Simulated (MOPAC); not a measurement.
# CH5AlOSi (SMILES [CH2]1O[SiH2][AlH]1): PM6-D3H4

Aim: the vertical ionisation energy of CH5AlOSi at PM6-D3H4, from 2 runs. 

The results are computed with MOPAC 23.2.5.

12 further runs of the same task are left out: 1 that didn't finish, 11 set aside as unsound or not needed.

### Step 1. Starting point

CH5AlOSi has 9 atoms, charge 0, and is taken as a singlet. SMILES: `[CH2]1O[SiH2][AlH]1`. The shape was relaxed beforehand at PM6-D3H4.

Bond lengths: C1–O2 1.457 Å, O2–Si3 1.717 Å, C1–Al4 2.097 Å, Si3–Al4 1.968 Å, C1–H5 1.106 Å, C1–H6 1.104 Å, Si3–H7 1.490 Å, Si3–H8 1.469 Å, Al4–H9 1.574 Å. Some angles: C1–O2–Si3 92.1°, O2–C1–Al4 99.7°, O2–Si3–Al4 96.2°, C1–Al4–Si3 68.6°, O2–C1–H5 107.0°, O2–C1–H6 109.1°, Al4–C1–H5 110.2°, Al4–C1–H6 117.1°, O2–Si3–H7 110.7°, O2–Si3–H8 107.3°.

### Step 2. Vibrational wavenumbers at PM6-D3H4

Contents of job.mop:

```
THERMO(200,600,200) FORCE PM6-D3H4 AUX(PRECISION=9) THREADS=1


C -0.157932 1 0.992341 1 -0.604605 1
O 0.548756 1 -0.091229 1 -1.275555 1
Si 0.618181 1 -1.023884 1 0.164228 1
Al -0.748324 1 -0.001921 1 1.144568 1
H -1.042634 1 1.233910 1 -1.223411 1
H 0.525129 1 1.852324 1 -0.488152 1
H 1.859049 1 -0.719222 1 0.931340 1
H 0.473375 1 -2.433626 1 -0.220747 1
H -1.737676 1 0.787910 1 2.079800 1
```

The run is started by

```bash
$ mopac job.mop
```

job.out:

```text
MOPAC v23.2.5
PM6-D3H4 CALCULATION RESULTS
[...]
           Empirical Formula: C H5 O Si Al  =     9 atoms
      MOLECULAR POINT GROUP   :   C1
[...]
 DIPOLE           X         Y         Z       TOTAL
 POINT-CHG.    -2.852     3.677     0.545     4.685
 HYBRID         0.678    -1.760    -0.120     1.890
 SUM           -2.175     1.917     0.425     2.930
          GRADIENT NORM =   0.05730
[...]
          ZERO POINT ENERGY      34.389 KCAL/MOL
[...]
 FREQUENCY           135.28         C 1 -- O 2         +20.9% (348.4%)      0.0%
[...]
 FREQUENCY           180.88         C 1 -- Si3         +17.5% (267.0%)     90.0%
[...]
 FREQUENCY          2136.62         Si3 -- H 8         +92.3% ( 96.8%)    100.0%
[...]
 FREQUENCY          2577.95         Al4 -- H 9         +99.0% (100.0%)    100.0%
[...]
 FREQUENCY          2652.95         C 1 -- H 5         +49.3% ( 73.5%)     98.3%
[...]
 FREQUENCY          2765.86         C 1 -- H 6         +50.2% ( 68.8%)     98.1%
[...]
   TEMP. (K)   PARTITION FUNCTION   H.O.F.    ENTHALPY  HEAT CAPACITY ENTROPY
                                   KCAL/MOL   CAL/MOLE    CAL/K/MOL  CAL/K/MOL
 298.00  VIB.     0.6305D+01                  1718.1193    13.6461     9.4246
         ROT.     0.7848D+05                   888.2803     2.9808    25.3777
         INT.     0.4948D+06                  2606.3996    16.6269    34.8023
         TRA.     0.7997D+27                  1480.4672     4.9680    39.3387
         TOT.                      -98.554    4086.8668    21.5949    74.1410
 200.00  VIB.     0.2601D+01                   653.9863     8.0042     5.1695
         ROT.     0.4315D+05                   596.1613     2.9808    24.1891
[...]
           FORCE CONSTANT IN CARTESIAN COORDINATES (Millidynes/A)
    ATOM   CHEMICAL       X               Y               Z
   NUMBER   SYMBOL  FORCE CONSTANT  FORCE CONSTANT  FORCE CONSTANT
      1       C        5.333767        5.182392        5.557572
      2       O        4.899791        4.393738        0.643188
      3      Si        6.654955        5.868328        3.877168
      4      Al        8.137527        2.613618        1.471606
      5       H        1.063917        1.862087        2.493042
      6       H        1.147029        0.865957        3.405645
      7       H        0.272798        0.575068        2.306436
      8       H        1.719500        0.470813        0.941263
      9       H        3.459754        0.404320        0.263969
[...]
 * JOB ENDED NORMALLY *
[...]
```

Wall time 0.34 s (1 thread of Arm Neoverse N1, shared host).

### Step 3. The doublet cation: the energy at PM6-D3H4

Contents of run.mop:

```
PM6-D3H4 CHARGE=1 UHF 1SCF DISP AUX(PRECISION=6) T=10M THREADS=1
job CH5AlOSi

C     -0.157932 +1     0.992341 +1    -0.604605 +1
O      0.548756 +1    -0.091229 +1    -1.275555 +1
Si     0.618181 +1    -1.023884 +1     0.164228 +1
Al    -0.748324 +1    -0.001921 +1     1.144568 +1
H     -1.042634 +1     1.233910 +1    -1.223411 +1
H      0.525129 +1     1.852324 +1    -0.488152 +1
H      1.859049 +1    -0.719222 +1     0.931340 +1
H      0.473375 +1    -2.433626 +1    -0.220747 +1
H     -1.737676 +1     0.787910 +1     2.079800 +1
```

The run is started by

```bash
$ mopac run.mop
```

run.out:

```text
MOPAC v23.2.5
PM6-D3H4 CALCULATION RESULTS
[...]
           Empirical Formula: C H5 O Si Al  =     9 atoms
      MOLECULAR POINT GROUP   :   C1
[...]
     SCF FIELD WAS ACHIEVED
[...]
                              SUM =        106.93367 KCAL/MOL = FINAL HEAT OF FORMATION
          TOTAL ENERGY            =       -599.90216 EV
          ELECTRONIC ENERGY       =      -1727.11724 EV
          CORE-CORE REPULSION     =       1127.21508 EV
          COSMO AREA              =        123.07 SQUARE ANGSTROMS
          COSMO VOLUME            =        117.75 CUBIC ANGSTROMS
          IONIZATION POTENTIAL    =         15.219036 EV
          ALPHA SOMO LUMO (EV)    =        -15.219 -6.112
          BETA  SOMO LUMO (EV)    =        -15.561 -8.566
          NO. OF ALPHA ELECTRONS  =         11
          NO. OF BETA  ELECTRONS  =         10
          MOLECULAR WEIGHT        =         88.1169         POINT GROUP:  C1
[...]
                             CARTESIAN COORDINATES
   1    C       -0.157932000     0.992341000    -0.604605000
   2    O        0.548756000    -0.091229000    -1.275555000
   3   Si        0.618181000    -1.023884000     0.164228000
   4   Al       -0.748324000    -0.001921000     1.144568000
   5    H       -1.042634000     1.233910000    -1.223411000
   6    H        0.525129000     1.852324000    -0.488152000
   7    H        1.859049000    -0.719222000     0.931340000
   8    H        0.473375000    -2.433626000    -0.220747000
   9    H       -1.737676000     0.787910000     2.079800000
           Empirical Formula: C H5 O Si Al  =     9 atoms
      MOLECULAR POINT GROUP   :   C1
[...]
              NET ATOMIC CHARGES AND DIPOLE CONTRIBUTIONS
  ATOM NO.   TYPE          CHARGE      No. of ELECS.   s-Pop       p-Pop       d-Pop
    1          C          -0.123407        4.1234     1.17822     2.94519
    2          O          -0.413359        6.4134     1.78713     4.62623
    3         Si           0.455572        3.5444     1.15305     1.68617     0.70521
    4         Al           0.660035        2.3400     1.12252     1.18177     0.03568
    5          H           0.212294        0.7877     0.78771
    6          H           0.210449        0.7896     0.78955
    7          H           0.012662        0.9873     0.98734
    8          H           0.030091        0.9699     0.96991
    9          H          -0.044336        1.0443     1.04434
 DIPOLE           X         Y         Z       TOTAL
 POINT-CHG.    -2.222     0.874     4.234     4.861
 HYBRID         0.394    -0.050    -1.311     1.370
 SUM           -1.828     0.825     2.923     3.545
[...]
                    (S**2)  =    0.760534
[...]
 * JOB ENDED NORMALLY *
[...]
```

Run time: 0.05 s. Hardware: 1 thread of Arm Neoverse N1, shared host.

### Step 4. What came out

At PM6-D3H4:

| quantity | value |
| --- | --- |
| run 2, PM6-D3H4: heat of formation | -98.6 kcal/mol |
| run 2, PM6-D3H4: lowest harmonic wavenumber | 135 cm⁻¹ |
| run 2, PM6-D3H4: highest harmonic wavenumber | 2766 cm⁻¹ |
| run 2, PM6-D3H4: zero-point energy | 143.9 kJ/mol |
| doublet cation: total energy | -22.04600 Eh |
| doublet cation: HOMO energy (over α and β) | -15.22 eV |
| doublet cation: LUMO energy (over α and β) | -8.57 eV |
| doublet cation: dispersion energy | -1.67 kJ/mol |
| doublet cation: heat of formation | 106.9 kcal/mol |
| doublet cation: ⟨S²⟩ | 0.761 |
| vertical ionisation energy (to the doublet cation) | 8.911 eV |

What this shows: Removing an electron at fixed nuclei costs 8.91 eV (205 kcal/mol). All 21 modes (run 2, PM6-D3H4) are real, so the shape is a minimum at this level.
